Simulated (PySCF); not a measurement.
# KGa: the SCF solver's settings, part 2 of 4

PySCF 2.14.0; each run moves one setting of the base script, with the edits that it forces. Earlier steps stand in the parts before.

## (4) Level shift 0.1 hartree

Edit 2 changes level shift: none → 0.1 hartree.

Contents of input.py:

```python
from pyscf import gto, scf, mcscf

mol = gto.M(
    atom='K 0 0 0; Ga 0 0 3.622',
    basis='pcseg-1',
    charge=0,
    spin=0,
    verbose=4,
)
mf = scf.RHF(mol)
mf = mf.density_fit(auxbasis='def2-universal-jkfit')
mf.level_shift = 0.1
mf.kernel()
mc = mcscf.CASSCF(mf, 8, 8)
mc.kernel()
mc.analyze()
mf.dip_moment()
print('orbital energies (hartree):', mf.mo_energy[..., max(0, mol.nelec[1]-3):mol.nelec[0]+3].round(4))
```

Run with:

```sh
$ OMP_NUM_THREADS=1 python input.py
```

The program printed:

```text
[lines on the frontier levels of each cycle are left out]
[... 20 set-up lines left out, the same as in an earlier log ...]
******** <class 'pyscf.df.df_jk.DFRHF'> ********
method = DFRHF
[... 2 set-up lines left out, the same as in an earlier log ...]
level_shift factor = 0.1
[... 8 set-up lines left out, the same as in an earlier log ...]
Set gradient conv threshold to 3.16228e-05
[... 3 set-up lines left out, the same as in an earlier log ...]
init E= -2521.2970243579
cycle= 1 E= -2521.95165116682  delta_E= -0.655  |g|= 0.151  |ddm|= 1.25
cycle= 2 E= -2522.0028971989  delta_E= -0.0512  |g|= 0.0873  |ddm|= 0.765
cycle= 3 E= -2522.01320582677  delta_E= -0.0103  |g|= 0.0526  |ddm|= 0.277
cycle= 4 E= -2522.01791031202  delta_E= -0.0047  |g|= 0.0249  |ddm|= 0.249
cycle= 5 E= -2522.01962811187  delta_E= -0.00172  |g|= 0.0111  |ddm|=  0.2
cycle= 6 E= -2522.01995782419  delta_E= -0.00033  |g|= 0.00646  |ddm|= 0.072
cycle= 7 E= -2522.02007226174  delta_E= -0.000114  |g|= 0.00305  |ddm|= 0.0524
cycle= 8 E= -2522.0200986496  delta_E= -2.64e-05  |g|= 0.00144  |ddm|= 0.0298
cycle= 9 E= -2522.02010391384  delta_E= -5.26e-06  |g|= 0.000648  |ddm|= 0.0142
cycle= 10 E= -2522.0201048698  delta_E= -9.56e-07  |g|= 0.00027  |ddm|= 0.00586
cycle= 11 E= -2522.02010503806  delta_E= -1.68e-07  |g|= 0.000108  |ddm|= 0.00241
cycle= 12 E= -2522.02010506525  delta_E= -2.72e-08  |g|= 4.37e-05  |ddm|= 0.000925
cycle= 13 E= -2522.02010506963  delta_E= -4.38e-09  |g|= 1.77e-05  |ddm|= 0.000341
cycle= 14 E= -2522.02010507033  delta_E= -6.95e-10  |g|= 7.32e-06  |ddm|= 0.000122
Extra cycle  E= -2522.02010507044  delta_E= -1.15e-10  |g|= 4.32e-06  |ddm|= 4.62e-05
converged SCF energy = -2522.02010507044

******** <class 'pyscf.mcscf.df.DFCASSCF'> ********
CAS (4e+4e, 8o), ncore = 21, nvir = 22
max_cycle_macro = 50
max_cycle_micro = 4
conv_tol = 1e-07
conv_tol_grad = None
orbital rotation max_stepsize = 0.02
orbital rotation threshold for CI restart = 0.01
augmented hessian ah_max_cycle = 30
augmented hessian ah_conv_tol = 1e-12
augmented hessian ah_linear dependence = 1e-14
augmented hessian ah_level shift = 1e-08
augmented hessian ah_start_tol = 2.5
augmented hessian ah_start_cycle = 3
augmented hessian ah_grad_trust_region = 3
kf_trust_region = 3
kf_interval = 4
ci_response_space = 4
ci_grad_trust_region = 3
with_dep4 0
natorb = False
canonicalization = True
sorting_mo_energy = False
ao2mo_level = 2
internal_rotation = False
******** <class 'pyscf.fci.direct_spin1.FCISolver'> ********
max. cycles = 50
conv_tol = 1e-08
davidson only = False
linear dependence = 1e-12
level shift = 0.001
max iter space = 12
nroots = 1
pspace_size = 400
spin = None
DFCASCI/DFCASSCF: density fitting for JK matrix and 2e integral transformation
CASCI E = -2522.03787572120  S^2 = 0.0000000
Set conv_tol_grad to 0.000316228
macro iter   1 ( 21 JK    4 micro), CASSCF E = -2522.05385360330  dE = -1.59778821e-02  S^2 = 0.0000000
               |grad[o]|=0.0371  |grad[c]|=0.0182  |ddm|=0.102  |maxRot[o]|=0.292
macro iter   2 ( 21 JK    4 micro), CASSCF E = -2522.06226121505  dE = -8.40761175e-03  S^2 = 0.0000000
               |grad[o]|=0.0172  |grad[c]|=0.0117  |ddm|=0.0305  |maxRot[o]|=0.302
macro iter   3 ( 17 JK    4 micro), CASSCF E = -2522.06494183926  dE = -2.68062421e-03  S^2 = 0.0000000
               |grad[o]|=0.0109  |grad[c]|=0.00697  |ddm|=0.0109  |maxRot[o]|=0.172
macro iter   4 ( 12 JK    3 micro), CASSCF E = -2522.06583760294  dE = -8.95763675e-04  S^2 = 0.0000000
               |grad[o]|=0.00665  |grad[c]|=0.0128  |ddm|=0.0097  |maxRot[o]|=0.136
macro iter   5 (  7 JK    2 micro), CASSCF E = -2522.06610409071  dE = -2.66487772e-04  S^2 = 0.0000000
               |grad[o]|=0.00435  |grad[c]|=0.00982  |ddm|=0.00327  |maxRot[o]|=0.0699
macro iter   6 (  7 JK    2 micro), CASSCF E = -2522.06629081697  dE = -1.86726257e-04  S^2 = 0.0000000
               |grad[o]|=0.00361  |grad[c]|=0.0159  |ddm|=0.00309  |maxRot[o]|=0.0699
macro iter   7 (  7 JK    2 micro), CASSCF E = -2522.06643316421  dE = -1.42347244e-04  S^2 = 0.0000000
               |grad[o]|=0.00312  |grad[c]|=0.022  |ddm|=0.00284  |maxRot[o]|=0.0698
macro iter   8 (  7 JK    2 micro), CASSCF E = -2522.06654986297  dE = -1.16698764e-04  S^2 = 0.0000000
               |grad[o]|=0.00277  |grad[c]|=0.0253  |ddm|=0.00249  |maxRot[o]|=0.0699
macro iter   9 (  7 JK    2 micro), CASSCF E = -2522.06665322459  dE = -1.03361618e-04  S^2 = 0.0000000
               |grad[o]|=0.00252  |grad[c]|=0.0278  |ddm|=0.00225  |maxRot[o]|=0.0699
macro iter  10 (  7 JK    2 micro), CASSCF E = -2522.06674864133  dE = -9.54167399e-05  S^2 = 0.0000000
               |grad[o]|=0.00232  |grad[c]|=0.0295  |ddm|=0.00206  |maxRot[o]|=0.0699
[... 42 lines of further cycles left out ...]
macro iter  32 (  7 JK    2 micro), CASSCF E = -2522.06804870775  dE = -3.63844629e-05  S^2 = 0.0000000
               |grad[o]|=0.000715  |grad[c]|=0.00995  |ddm|=0.000639  |maxRot[o]|=0.0699
macro iter  33 (  7 JK    2 micro), CASSCF E = -2522.06808019647  dE = -3.14887243e-05  S^2 = 0.0000000
               |grad[o]|=0.000616  |grad[c]|=0.00998  |ddm|=0.000561  |maxRot[o]|=0.0699
macro iter  34 (  7 JK    2 micro), CASSCF E = -2522.06810604886  dE = -2.58523937e-05  S^2 = 0.0000000
               |grad[o]|=0.000503  |grad[c]|= 0.01  |ddm|=0.000481  |maxRot[o]|=0.0699
macro iter  35 (  7 JK    2 micro), CASSCF E = -2522.06812565218  dE = -1.96033120e-05  S^2 = 0.0000000
               |grad[o]|=0.000379  |grad[c]|= 0.01  |ddm|=0.000403  |maxRot[o]|=0.0699
macro iter  36 (  7 JK    2 micro), CASSCF E = -2522.06813855873  dE = -1.29065511e-05  S^2 = 0.0000000
               |grad[o]|=0.000251  |grad[c]|=0.0101  |ddm|=0.000333  |maxRot[o]|=0.0699
macro iter  37 (  4 JK    1 micro), CASSCF E = -2522.06814284905  dE = -4.29032161e-06  S^2 = 0.0000000
               |grad[o]|=0.000134  |grad[c]|=0.00352  |ddm|=0.000137  |maxRot[o]|= 0.04
macro iter  38 (  3 JK    1 micro), CASSCF E = -2522.06814415500  dE = -1.30594663e-06  S^2 = 0.0000000
               |grad[o]|=8.41e-05  |grad[c]|=0.00103  |ddm|=6.79e-05  |maxRot[o]|= 0.02
macro iter  39 (  3 JK    1 micro), CASSCF E = -2522.06814484039  dE = -6.85389750e-07  S^2 = 0.0000000
               |grad[o]|=6.33e-05  |grad[c]|=0.000848  |ddm|=6.33e-05  |maxRot[o]|=0.0176
macro iter  40 (  3 JK    1 micro), CASSCF E = -2522.06814501805  dE = -1.77662969e-07  S^2 = 0.0000000
               |grad[o]|=4.41e-05  |grad[c]|=0.000299  |ddm|=3.86e-05  |maxRot[o]|=0.008
macro iter  41 (  3 JK    1 micro), CASSCF E = -2522.06814507403  dE = -5.59789441e-08  S^2 = 0.0000000
               |grad[o]|=3.13e-05  |grad[c]|=0.000142  |ddm|=2.33e-05  |maxRot[o]|=0.00372
1-step CASSCF converged in  41 macro (311 JK  84 micro) steps
CASSCF canonicalization
Density matrix diagonal elements [1.99962215 1.99900163 1.92550571 1.73666781 0.23150865 0.03614011
 0.03599828 0.03555566]
CASSCF energy = -2522.06814507403
CASCI E = -2522.06814507403  E(CI) = -20.2014083070094  S^2 = 0.0000000
Natural occ [1.99962257 1.99904103 1.92624086 1.75448454 0.23788661 0.03619825
 0.03593972 0.01058642]
Natural orbital (expansion on meta-Lowdin AOs) in CAS space
               #1        #2        #3        #4        #5
0 K 1s          -0.00000  -0.00000  -0.00044   0.00104  -0.00098
0 K 2s          -0.00000  -0.00003  -0.00244   0.00524  -0.00512
0 K 3s          -0.00000  -0.00012  -0.00697   0.01610  -0.01259
0 K 4s          -0.00000  -0.00052   0.21441  -0.64050   0.73148
0 K 5s           0.00000   0.00007  -0.00510  -0.01604   0.00152
0 K 2px         -0.00006  -0.00000  -0.00000  -0.00000  -0.00000
0 K 2py          0.00001   0.00000  -0.00000  -0.00000  -0.00000
0 K 2pz         -0.00000  -0.00001   0.00018  -0.00007  -0.00016
0 K 3px          0.00812   0.00000   0.00000   0.00000   0.00000
0 K 3py         -0.00125  -0.00000   0.00000   0.00000   0.00000
0 K 3pz          0.00000   0.00167  -0.00509   0.00121   0.00711
0 K 4px         -0.00304  -0.00000   0.00000   0.00000  -0.00000
0 K 4py          0.00047   0.00000   0.00000   0.00000  -0.00000
0 K 4pz         -0.00000  -0.00017   0.01267   0.00440  -0.02642
0 K 3dxy         0.00000  -0.00001  -0.00000   0.00000   0.00000
0 K 3dyz         0.00005   0.00000   0.00000   0.00000  -0.00000
0 K 3dz^2       -0.00000  -0.00006   0.01067  -0.01820  -0.02307
0 K 3dxz        -0.00035  -0.00000   0.00000   0.00000  -0.00000
0 K 3dx2-y2      0.00000   0.00002   0.00000  -0.00000  -0.00001
0 K 4dxy         0.00000  -0.00024  -0.00000   0.00000   0.00001
0 K 4dyz         0.00064   0.00000  -0.00000   0.00000  -0.00000
0 K 4dz^2       -0.00000  -0.00014   0.01384  -0.01436  -0.05326
0 K 4dxz        -0.00416  -0.00000  -0.00000   0.00000  -0.00000
0 K 4dx2-y2      0.00000   0.00076   0.00001  -0.00001  -0.00004
1 Ga 1s          0.00000  -0.00000  -0.00283  -0.00037   0.00010
1 Ga 2s         -0.00000  -0.00016  -0.01331  -0.00078  -0.00081
1 Ga 3s          0.00000   0.00334   0.08477   0.00669   0.00260
1 Ga 4s         -0.00000  -0.00194   0.96916   0.18583  -0.11699
1 Ga 5s         -0.00000  -0.00014   0.03882   0.03514  -0.07609
1 Ga 2px        -0.00019  -0.00000  -0.00000  -0.00000  -0.00000
1 Ga 2py         0.00003  -0.00000  -0.00000  -0.00000  -0.00000
1 Ga 2pz        -0.00000   0.00001  -0.00006   0.00031   0.00050
1 Ga 3px         0.00929  -0.00000  -0.00000   0.00000   0.00000
1 Ga 3py        -0.00143  -0.00000  -0.00000   0.00000   0.00000
1 Ga 3pz         0.00000  -0.00042   0.00090  -0.00507  -0.00360
1 Ga 4px        -0.00132  -0.00000   0.00000  -0.00000  -0.00000
1 Ga 4py         0.00020  -0.00000   0.00000  -0.00000  -0.00000
1 Ga 4pz        -0.00000   0.00009  -0.05934   0.73956   0.66401
1 Ga 5px         0.00139   0.00000  -0.00000   0.00000  -0.00000
1 Ga 5py        -0.00021  -0.00000  -0.00000   0.00000  -0.00000
1 Ga 5pz        -0.00000  -0.00007  -0.00591   0.07026   0.00897
[... 19 lines left out ...]
0 K 3px         -0.00020  -0.00135   0.00000
0 K 3py         -0.00135   0.00020   0.00000
0 K 3pz          0.00000  -0.00000   0.00021
0 K 4px         -0.00822  -0.05355  -0.00000
0 K 4py         -0.05459   0.00806  -0.00000
0 K 4pz          0.00000  -0.00000   0.21262
0 K 3dxy         0.00000  -0.00000  -0.00001
0 K 3dyz        -0.00100   0.00015  -0.00000
0 K 3dz^2        0.00000  -0.00000   0.04811
0 K 3dxz        -0.00015  -0.00098  -0.00000
0 K 3dx2-y2     -0.00000  -0.00000   0.00002
0 K 4dxy         0.00000  -0.00000  -0.00005
0 K 4dyz        -0.04254   0.00625  -0.00000
0 K 4dz^2        0.00000  -0.00000   0.17806
0 K 4dxz        -0.00640  -0.04156  -0.00000
0 K 4dx2-y2     -0.00000  -0.00000   0.00016
1 Ga 1s         -0.00000   0.00000   0.00019
1 Ga 2s          0.00000  -0.00000  -0.00058
1 Ga 3s         -0.00000   0.00000   0.00201
1 Ga 4s         -0.00000   0.00000  -0.01994
1 Ga 5s         -0.00000   0.00000   0.19281
1 Ga 2px         0.00013   0.00085   0.00000
1 Ga 2py         0.00084  -0.00013   0.00000
1 Ga 2pz         0.00000  -0.00000  -0.00001
1 Ga 3px        -0.00102  -0.00671  -0.00000
1 Ga 3py        -0.00676   0.00101  -0.00000
1 Ga 3pz        -0.00000   0.00000  -0.00032
1 Ga 4px         0.14219   0.94269  -0.00000
1 Ga 4py         0.94469  -0.14187  -0.00000
1 Ga 4pz         0.00000  -0.00000   0.04157
1 Ga 5px        -0.03848  -0.26771  -0.00000
1 Ga 5py        -0.25590   0.04032  -0.00000
1 Ga 5pz        -0.00000   0.00000   0.05854
1 Ga 3dxy       -0.00000  -0.00000  -0.00001
1 Ga 3dyz        0.00223  -0.00028   0.00000
1 Ga 3dz^2       0.00000   0.00000   0.00261
1 Ga 3dxz        0.00034   0.00190   0.00000
1 Ga 3dx2-y2     0.00000  -0.00000   0.00003
1 Ga 4dxy       -0.00000   0.00000  -0.00072
1 Ga 4dyz        0.12284  -0.01706   0.00000
1 Ga 4dz^2      -0.00000  -0.00000   0.92113
1 Ga 4dxz        0.01850   0.11343   0.00000
1 Ga 4dx2-y2     0.00000   0.00000   0.00230
<mo_coeff-mcscf|mo_coeff-hf>  1      1        1.00000000
<mo_coeff-mcscf|mo_coeff-hf>  2      2        1.00000000
<mo_coeff-mcscf|mo_coeff-hf>  3      3        0.99999995
<mo_coeff-mcscf|mo_coeff-hf>  4      4        0.99953946
<mo_coeff-mcscf|mo_coeff-hf>  5      5        0.99953950
<mo_coeff-mcscf|mo_coeff-hf>  6      6        0.99999996
<mo_coeff-mcscf|mo_coeff-hf>  7      7        0.99999998
<mo_coeff-mcscf|mo_coeff-hf>  8      8        0.99999997
<mo_coeff-mcscf|mo_coeff-hf>  9      10       0.99491273
<mo_coeff-mcscf|mo_coeff-hf>  10     9        0.99491272
<mo_coeff-mcscf|mo_coeff-hf>  11     11       0.99998607
<mo_coeff-mcscf|mo_coeff-hf>  12     12       0.99948453
<mo_coeff-mcscf|mo_coeff-hf>  13     13       0.99945669
<mo_coeff-mcscf|mo_coeff-hf>  14     14       0.99999780
<mo_coeff-mcscf|mo_coeff-hf>  15     15       0.99997506
<mo_coeff-mcscf|mo_coeff-hf>  16     16       0.97285890
<mo_coeff-mcscf|mo_coeff-hf>  17     19       0.99893663
<mo_coeff-mcscf|mo_coeff-hf>  18     20       0.99884872
<mo_coeff-mcscf|mo_coeff-hf>  19     22      -0.99993832
<mo_coeff-mcscf|mo_coeff-hf>  20     21       0.99998309
<mo_coeff-mcscf|mo_coeff-hf>  21     23       0.99992132
<mo_coeff-mcscf|mo_coeff-hf>  22     18       0.99886375
<mo_coeff-mcscf|mo_coeff-hf>  23     17       0.97264941
<mo_coeff-mcscf|mo_coeff-hf>  24     24       0.99874590
<mo_coeff-mcscf|mo_coeff-hf>  25     25       0.99751769
<mo_coeff-mcscf|mo_coeff-hf>  26     26       0.86998163
<mo_coeff-mcscf|mo_coeff-hf>  27     27       0.77120411
<mo_coeff-mcscf|mo_coeff-hf>  28     28       0.76913845
<mo_coeff-mcscf|mo_coeff-hf>  29     37       0.56098367
<mo_coeff-mcscf|mo_coeff-hf>  29     38      -0.41910557
<mo_coeff-mcscf|mo_coeff-hf>  29     46       0.49294171
<mo_coeff-mcscf|mo_coeff-hf>  30     29      -0.93231609
<mo_coeff-mcscf|mo_coeff-hf>  31     27       0.40846910
<mo_coeff-mcscf|mo_coeff-hf>  31     30       0.59412567
<mo_coeff-mcscf|mo_coeff-hf>  31     31       0.64916280
<mo_coeff-mcscf|mo_coeff-hf>  32     28      -0.40815979
<mo_coeff-mcscf|mo_coeff-hf>  32     30       0.64931448
<mo_coeff-mcscf|mo_coeff-hf>  32     31      -0.59426725
<mo_coeff-mcscf|mo_coeff-hf>  33     32       0.89573664
<mo_coeff-mcscf|mo_coeff-hf>  34     35      -0.43881342
<mo_coeff-mcscf|mo_coeff-hf>  34     36       0.84566370
<mo_coeff-mcscf|mo_coeff-hf>  35     35       0.84564411
<mo_coeff-mcscf|mo_coeff-hf>  35     36       0.43880869
<mo_coeff-mcscf|mo_coeff-hf>  36     34       0.99987710
<mo_coeff-mcscf|mo_coeff-hf>  37     33       0.99987704
<mo_coeff-mcscf|mo_coeff-hf>  38     37       0.65379280
<mo_coeff-mcscf|mo_coeff-hf>  38     38       0.73853184
<mo_coeff-mcscf|mo_coeff-hf>  39     41      -0.49186408
<mo_coeff-mcscf|mo_coeff-hf>  39     44       0.71699203
<mo_coeff-mcscf|mo_coeff-hf>  40     42      -0.48425576
<mo_coeff-mcscf|mo_coeff-hf>  40     45       0.72907494
<mo_coeff-mcscf|mo_coeff-hf>  41     39       0.54988688
<mo_coeff-mcscf|mo_coeff-hf>  41     40       0.83510630
<mo_coeff-mcscf|mo_coeff-hf>  42     39       0.83508108
<mo_coeff-mcscf|mo_coeff-hf>  42     40      -0.54987019
<mo_coeff-mcscf|mo_coeff-hf>  43     38      -0.40444924
<mo_coeff-mcscf|mo_coeff-hf>  43     43       0.83884403
<mo_coeff-mcscf|mo_coeff-hf>  44     42       0.85726659
<mo_coeff-mcscf|mo_coeff-hf>  44     45       0.49807665
<mo_coeff-mcscf|mo_coeff-hf>  45     41       0.85027790
<mo_coeff-mcscf|mo_coeff-hf>  45     44       0.51030762
<mo_coeff-mcscf|mo_coeff-hf>  46     46       0.83244120
<mo_coeff-mcscf|mo_coeff-hf>  47     47       0.66073451
<mo_coeff-mcscf|mo_coeff-hf>  47     48       0.75060590
<mo_coeff-mcscf|mo_coeff-hf>  48     47       0.75060590
<mo_coeff-mcscf|mo_coeff-hf>  48     48      -0.66073451
<mo_coeff-mcscf|mo_coeff-hf>  49     50       0.97413287
<mo_coeff-mcscf|mo_coeff-hf>  50     49       0.97415415
<mo_coeff-mcscf|mo_coeff-hf>  51     51       0.99071558
** Largest CI components **
  [alpha occ-orbitals] [beta occ-orbitals]            CI coefficient
  [0 1 2 3]            [0 1 2 3]                       0.903568767470
  [0 1 2 3]            [0 1 2 4]                      -0.126462604683
  [0 1 2 4]            [0 1 2 3]                      -0.126462604683
  [0 1 2 4]            [0 1 2 4]                      -0.288240636841
  [0 1 3 5]            [0 1 3 5]                      -0.111767339644
  [0 1 3 6]            [0 1 3 6]                      -0.111713287457
 ** Mulliken pop on meta-lowdin orthogonal AOs  **
 ** Mulliken pop  **
pop of  0 K 1s            2.00000
pop of  0 K 2s            1.99994
pop of  0 K 3s            1.99963
pop of  0 K 4s            0.93737
pop of  0 K 5s            0.00086
pop of  0 K 2px           2.00000
pop of  0 K 2py           2.00000
pop of  0 K 2pz           2.00000
pop of  0 K 3px           1.99991
pop of  0 K 3py           1.99991
pop of  0 K 3pz           1.99980
pop of  0 K 4px           0.00018
pop of  0 K 4py           0.00018
pop of  0 K 4pz           0.00117
pop of  0 K 3dxy          0.00000
pop of  0 K 3dyz          0.00002
pop of  0 K 3dz^2         0.00101
pop of  0 K 3dxz          0.00002
pop of  0 K 3dx2-y2       0.00000
pop of  0 K 4dxy          0.00000
pop of  0 K 4dyz          0.00011
pop of  0 K 4dz^2         0.00183
pop of  0 K 4dxz          0.00011
pop of  0 K 4dx2-y2       0.00000
pop of  1 Ga 1s           2.00000
pop of  1 Ga 2s           1.99997
pop of  1 Ga 3s           1.99914
pop of  1 Ga 4s           1.89053
pop of  1 Ga 5s           0.00731
pop of  1 Ga 2px          2.00000
pop of  1 Ga 2py          2.00000
pop of  1 Ga 2pz          2.00000
pop of  1 Ga 3px          1.99991
pop of  1 Ga 3py          1.99990
pop of  1 Ga 3pz          1.99996
pop of  1 Ga 4px          0.03276
pop of  1 Ga 4py          0.03312
pop of  1 Ga 4pz          1.07150
pop of  1 Ga 5px          0.00265
pop of  1 Ga 5py          0.00245
pop of  1 Ga 5pz          0.00883
pop of  1 Ga 3dxy         1.99985
pop of  1 Ga 3dyz         1.99987
pop of  1 Ga 3dz^2        1.99959
pop of  1 Ga 3dxz         1.99953
pop of  1 Ga 3dx2-y2      1.99909
pop of  1 Ga 4dxy         0.00006
pop of  1 Ga 4dyz         0.00061
pop of  1 Ga 4dz^2        0.01076
pop of  1 Ga 4dxz         0.00052
pop of  1 Ga 4dx2-y2      0.00004
 ** Mulliken atomic charges  **
charge of    0K =      0.05796
charge of    1Ga =     -0.05796
Mulliken spin population analysis on meta-Lowdin AOs:
 ** Mulliken pop on meta-lowdin orthogonal AOs  **
 ** Mulliken pop  **
pop of  0 K 1s            0.00000
pop of  0 K 2s           -0.00000
pop of  0 K 3s            0.00000
pop of  0 K 4s            0.00000
pop of  0 K 5s           -0.00000
pop of  0 K 2px          -0.00000
pop of  0 K 2py           0.00000
pop of  0 K 2pz           0.00000
pop of  0 K 3px          -0.00000
pop of  0 K 3py           0.00000
pop of  0 K 3pz           0.00000
pop of  0 K 4px          -0.00000
pop of  0 K 4py           0.00000
pop of  0 K 4pz          -0.00000
pop of  0 K 3dxy         -0.00000
pop of  0 K 3dyz          0.00000
pop of  0 K 3dz^2        -0.00000
pop of  0 K 3dxz         -0.00000
pop of  0 K 3dx2-y2      -0.00000
pop of  0 K 4dxy          0.00000
pop of  0 K 4dyz          0.00000
pop of  0 K 4dz^2        -0.00000
pop of  0 K 4dxz         -0.00000
pop of  0 K 4dx2-y2       0.00000
pop of  1 Ga 1s           0.00000
pop of  1 Ga 2s           0.00000
pop of  1 Ga 3s           0.00000
pop of  1 Ga 4s          -0.00000
pop of  1 Ga 5s          -0.00000
pop of  1 Ga 2px         -0.00000
pop of  1 Ga 2py          0.00000
pop of  1 Ga 2pz          0.00000
pop of  1 Ga 3px          0.00000
pop of  1 Ga 3py          0.00000
pop of  1 Ga 3pz          0.00000
pop of  1 Ga 4px         -0.00000
pop of  1 Ga 4py          0.00000
pop of  1 Ga 4pz         -0.00000
pop of  1 Ga 5px         -0.00000
pop of  1 Ga 5py          0.00000
pop of  1 Ga 5pz         -0.00000
pop of  1 Ga 3dxy         0.00000
pop of  1 Ga 3dyz         0.00000
pop of  1 Ga 3dz^2        0.00000
pop of  1 Ga 3dxz        -0.00000
pop of  1 Ga 3dx2-y2      0.00000
pop of  1 Ga 4dxy         0.00000
pop of  1 Ga 4dyz         0.00000
pop of  1 Ga 4dz^2        0.00000
pop of  1 Ga 4dxz        -0.00000
pop of  1 Ga 4dx2-y2      0.00000
 ** Mulliken atomic charges  **
charge of    0K =     19.00000
charge of    1Ga =     31.00000
spop of 0 K 1s          0.00000
spop of 0 K 2s         -0.00000
spop of 0 K 3s          0.00000
spop of 0 K 4s          0.00000
spop of 0 K 5s         -0.00000
spop of 0 K 2px        -0.00000
spop of 0 K 2py         0.00000
spop of 0 K 2pz         0.00000
spop of 0 K 3px        -0.00000
spop of 0 K 3py         0.00000
spop of 0 K 3pz         0.00000
spop of 0 K 4px        -0.00000
spop of 0 K 4py         0.00000
spop of 0 K 4pz        -0.00000
spop of 0 K 3dxy       -0.00000
spop of 0 K 3dyz        0.00000
spop of 0 K 3dz^2      -0.00000
spop of 0 K 3dxz       -0.00000
spop of 0 K 3dx2-y2    -0.00000
spop of 0 K 4dxy        0.00000
spop of 0 K 4dyz        0.00000
spop of 0 K 4dz^2      -0.00000
spop of 0 K 4dxz       -0.00000
spop of 0 K 4dx2-y2     0.00000
spop of 1 Ga 1s         0.00000
spop of 1 Ga 2s         0.00000
spop of 1 Ga 3s         0.00000
spop of 1 Ga 4s        -0.00000
spop of 1 Ga 5s        -0.00000
spop of 1 Ga 2px       -0.00000
spop of 1 Ga 2py        0.00000
spop of 1 Ga 2pz        0.00000
spop of 1 Ga 3px        0.00000
spop of 1 Ga 3py        0.00000
spop of 1 Ga 3pz        0.00000
spop of 1 Ga 4px       -0.00000
spop of 1 Ga 4py        0.00000
spop of 1 Ga 4pz       -0.00000
spop of 1 Ga 5px       -0.00000
spop of 1 Ga 5py        0.00000
spop of 1 Ga 5pz       -0.00000
spop of 1 Ga 3dxy       0.00000
spop of 1 Ga 3dyz       0.00000
spop of 1 Ga 3dz^2      0.00000
spop of 1 Ga 3dxz      -0.00000
spop of 1 Ga 3dx2-y2    0.00000
spop of 1 Ga 4dxy       0.00000
spop of 1 Ga 4dyz       0.00000
spop of 1 Ga 4dz^2      0.00000
spop of 1 Ga 4dxz      -0.00000
spop of 1 Ga 4dx2-y2    0.00000
Mulliken atomic spins:
spin of  0K =      0.00000
spin of  1Ga =     -0.00000
Dipole moment(X, Y, Z, Debye): -0.00000,  0.00000, -5.65917
orbital energies (hartree): [-0.9344 -0.3995 -0.1428  0.0088  0.0487  0.0487]
```

It took 7.9 s on 1 thread of AMD EPYC 9R45, shared host.

This run: E(SCF) = -2522.020105 Eh (no change), 14 cycles, E(CAS) − E(SCF) = -0.04804 Eh, μ = 5.66 D (of the SCF density).

Natural occupations of the active orbitals: 2.00, 2.00, 1.93, 1.75, 0.24, 0.04, 0.04, 0.01. 2 lie more than 0.1 from a whole number, so several configurations matter.

(Continued in part 3 of 4.)
